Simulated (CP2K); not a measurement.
# Two attempts at SiHBrO (SMILES O[Si]Br)

Aim: energy and forces of SiHBrO at AM1.

The calculation is run with CP2K 2026.2.

7 further runs of the same task are left out: 2 that didn't finish, 5 set aside as unsound or not needed.

## Step 1: The molecule

SiHBrO has 4 atoms, charge 0, and is taken as a singlet. As SMILES, `O[Si]Br`. Geometry: relaxed at PBE0-D4/def2-TZVP.

Bond lengths: O1–Si2 1.636 Å, Si2–Br3 2.289 Å, O1–H4 0.963 Å. Angles: O1–Si2–Br3 101.2°, Si2–O1–H4 120.7°.

## Step 2: Try one

calc.inp reads:

```
&GLOBAL
   PROJECT_NAME calc
   RUN_TYPE ENERGY_FORCE
   PRINT_LEVEL MEDIUM
&END GLOBAL

&FORCE_EVAL
   METHOD QS
   &DFT
      &QS
         METHOD AM1
         EPS_DEFAULT 1.0E-10
         &SE
            &COULOMB
               CUTOFF [angstrom] 50
               RC_RANGE [angstrom] 0
            &END COULOMB
            &EXCHANGE
               CUTOFF [angstrom] 50
               RC_RANGE [angstrom] 0
            &END EXCHANGE
         &END SE
      &END QS
      &POISSON
         PERIODIC NONE
         POISSON_SOLVER ANALYTIC
      &END POISSON
      &SCF
         GUESS ATOMIC
         EPS_SCF 1.0E-06
         MAX_SCF 50
         &OT
            MINIMIZER DIIS
            PRECONDITIONER FULL_ALL
         &END OT
         &OUTER_SCF
            EPS_SCF 1.0E-06
            MAX_SCF 10
         &END OUTER_SCF
      &END SCF
      &PRINT
         &MOMENTS
            PERIODIC F
            REFERENCE COM
            MAX_MOMENT 1
         &END MOMENTS
         &MO_CUBES
            NLUMO 5
            NHOMO -1
            WRITE_CUBE F
         &END MO_CUBES
         &HIRSHFELD OFF
         &END HIRSHFELD
      &END PRINT
   &END DFT
   &SUBSYS
      &CELL
         ABC 12.6 11.8 11.5
         PERIODIC NONE
      &END CELL
      &COORD
         UNIT bohr
         O     -1.6727856     0.8789116    -0.8588805
         Si    -1.1158833    -1.5110250     1.0200742
         Br     3.1985504    -1.3704294     1.3069346
         H     -0.3050018     1.8885923    -1.5064897
      &END COORD
      &TOPOLOGY
         &CENTER_COORDINATES
         &END CENTER_COORDINATES
      &END TOPOLOGY
   &END SUBSYS
   &PRINT
      &FORCES ON
      &END FORCES
   &END PRINT
&END FORCE_EVAL
```

Command:

```sh
$ OMP_NUM_THREADS=1 cp2k.psmp calc.inp > calc.out
```

Output:

```text
Possible matches for unknown keyword

 GUESS

   subsection GCE in section %__ROOT__%FORCE_EVAL%DFT%SCF score:  107
   subsection GCE in section %__ROOT__%FORCE_EVAL%DFT%XAS%SCF score:  107
   keyword SCF_GUESS in section %__ROOT__%FORCE_EVAL%DFT%SCF score:  106
   enum EHT in section %__ROOT__%FORCE_EVAL%DFT%SCF for keyword SCF_GUESS score:  106
   subsection SMEAR in section %__ROOT__%FORCE_EVAL%DFT%SCF score:  106

 *******************************************************************************
 *   ___                                                                       *
 *  /   \                                                                      *
 * [ABORT]                                                                     *
 *  \___/              found an unknown keyword GUESS in section SCF           *
 *    |                                                                        *
 *  O/|                                                                        *
 * /| |                                                                        *
 * / \                                               input/input_parsing.F:253 *
 *******************************************************************************

 ===== Routine Calling Stack =====

            5 section_vals_parse
            4 section_vals_parse
            3 section_vals_parse
            2 section_vals_parse
            1 read_input

Program received signal SIGABRT: Process abort signal.

Backtrace for this error:
#0  0x5ad582d6f957 in ???
#1  0x5ad5a3624cac in __pthread_kill_implementation
#2  0x5ad5a35cbfb7 in raise
#3  0x5ad5a35b5d37 in abort
#4  0x5ad583442d83 in ???
#5  0x5ad583444297 in ???
#6  0x5ad5835b42b7 in ???
#7  0x5ad5835b38f7 in ???
#8  0x5ad5835b38f7 in ???
#9  0x5ad5835b38f7 in ???
#10  0x5ad582e89807 in ???
#11  0x5ad5836f4e8b in ???
#12  0x5ad5836f9d0b in ???
#13  0x5ad582e10db3 in ???
#14  0x5ad582e0ef13 in ???
#15  0x5ad5a35b6573 in __libc_start_call_main
#16  0x5ad5a35b6657 in __libc_start_main_impl
#17  0x5ad582e0f06f in ???
#18  0xffffffffffffffff in ???
```

It took 0.49 s on 1 thread of Arm Neoverse N1, shared host; peak memory 0.13 GiB.

## Step 3: Reading the log

The program refused the input.

The log says `\___/              found an unknown keyword GUESS in section SCF`. What is wrong: the input text is malformed or holds a word that the program doesn't know.

## Step 4: Second attempt

gas.inp reads:

```
&FORCE_EVAL
    METHOD QUICKSTEP
    &DFT
        ! Quickstep
        &QS
            METHOD AM1
            EPS_DEFAULT 1.0E-10
            &SE
                &COULOMB
                    CUTOFF [angstrom] 50
                    RC_RANGE [angstrom] 0
                &END
                &EXCHANGE
                    CUTOFF [angstrom] 50
                    RC_RANGE [angstrom] 0
                &END
            &END
        &END
        &POISSON
            PERIODIC NONE
            POISSON_SOLVER ANALYTIC
        &END
        &SCF
            SCF_GUESS ATOMIC
            EPS_SCF 1.0E-06
            MAX_SCF 50
            &OT
                MINIMIZER DIIS
                PRECONDITIONER FULL_ALL
            &END
            &OUTER_SCF
                EPS_SCF 1.0E-06
                MAX_SCF 10
            &END
        &END
        &PRINT
            &MOMENTS
                PERIODIC F
                REFERENCE COM
                MAX_MOMENT 1
            &END
            &MO_CUBES
                NLUMO 5
                NHOMO -1
                WRITE_CUBE F
            &END
            &HIRSHFELD OFF
            &END
        &END
    &END
    ! atoms, cell and kinds
    &SUBSYS
        &CELL
            ABC 12.6 11.8 11.5
            PERIODIC NONE
        &END
        &COORD
            UNIT bohr
            O     -1.6727856     0.8789116    -0.8588805
            Si    -1.1158833    -1.5110250     1.0200742
            Br     3.1985504    -1.3704294     1.3069346
            H     -0.3050018     1.8885923    -1.5064897
        &END
        &TOPOLOGY
            &CENTER_COORDINATES
            &END
        &END
    &END
    ! extra output
    &PRINT
        &FORCES ON
        &END
    &END
&END
&GLOBAL
    PROJECT gas
    RUN_TYPE ENERGY_FORCE
    PRINT_LEVEL MEDIUM
&END
```

Command:

```sh
$ OMP_NUM_THREADS=1 cp2k.psmp -i gas.inp > gas.out 2>&1
```

Output:

```text
CP2K| version string:                                       CP2K version 2026.2
[...]
 GLOBAL| Method name                                                        CP2K
[...]
 GLOBAL| Run type                                                   ENERGY_FORCE
[...]
                             - Atoms:                                          4
[...]
                             - Spherical basis functions:                     13
[...]
 Number of electrons:                                                         18
[...]
     1 OT DIIS     0.15E+00    0.0     0.34067006       -26.5138596538 -2.65E+01
[...]
    50 OT DIIS     0.15E+00    0.0     0.00000083       -28.3665767304 -3.77E-11
  *** SCF run converged in    50 steps ***
  Core-core repulsion energy [eV]:                            645.84376169072686
  Core Hamiltonian energy [eV]:                             -1309.33430640230972
  Two-electron integral energy [eV]:                         -216.80652678995671
  Electronic energy [eV]:                                   -1417.73756979728819
  Total energy [eV]:                                         -771.89380810656121
  Atomic reference energy [eV]:                               769.51376780143710
  Heat of formation [kcal/mol]:                               -54.88503764669299
[...]
 SE_DIPOLE| Moment [Debye]          1.06168933      -1.16360670       0.98751683
 SE_DIPOLE| Derivative [a.u.]       0.00000000       0.00000000       0.00000000
 *** WARNING in qs_scf_post_se.F:140 :: Printing of MO cube files not ***
 *** implemented for Semi-Empirical method.                           ***
 ENERGY| Total FORCE_EVAL ( QS ) energy [hartree]            -28.366576730399078
 FORCES| Atomic forces [hartree/bohr]
 FORCES|   Atom     x               y               z               |f|
 FORCES|      1 -1.25679203E-03  4.95607458E-02 -3.80311580E-02   6.24837261E-02
 FORCES|      2  1.31356835E-02 -4.77559994E-02  3.77320897E-02   6.22646951E-02
 FORCES|      3 -9.22833738E-04 -3.22963797E-03  2.38498381E-03   4.11950620E-03
 FORCES|      4 -1.09560577E-02  1.42489150E-03 -2.08591552E-03   1.12435119E-02
 FORCES| Sum     3.33066907E-16  1.11022302E-16 -3.33066907E-16
 FORCES| Total atomic force                                       4.83934997E-16
[...]
```

Wall time 0.97 s (1 thread of Arm Neoverse N1, shared host); peak memory 0.14 GiB.

## Step 5: Results

At AM1:

| quantity | value |
| --- | --- |
| total energy | -28.36658 Eh |
| dipole moment | 1.86 D |
| heat of formation at this unrelaxed shape | -54.9 kcal/mol |
| largest force on an atom | 3.213 eV/Å |

In words: The largest force is 3.21 eV/Å: the shape isn't a stationary point for this species at this level.
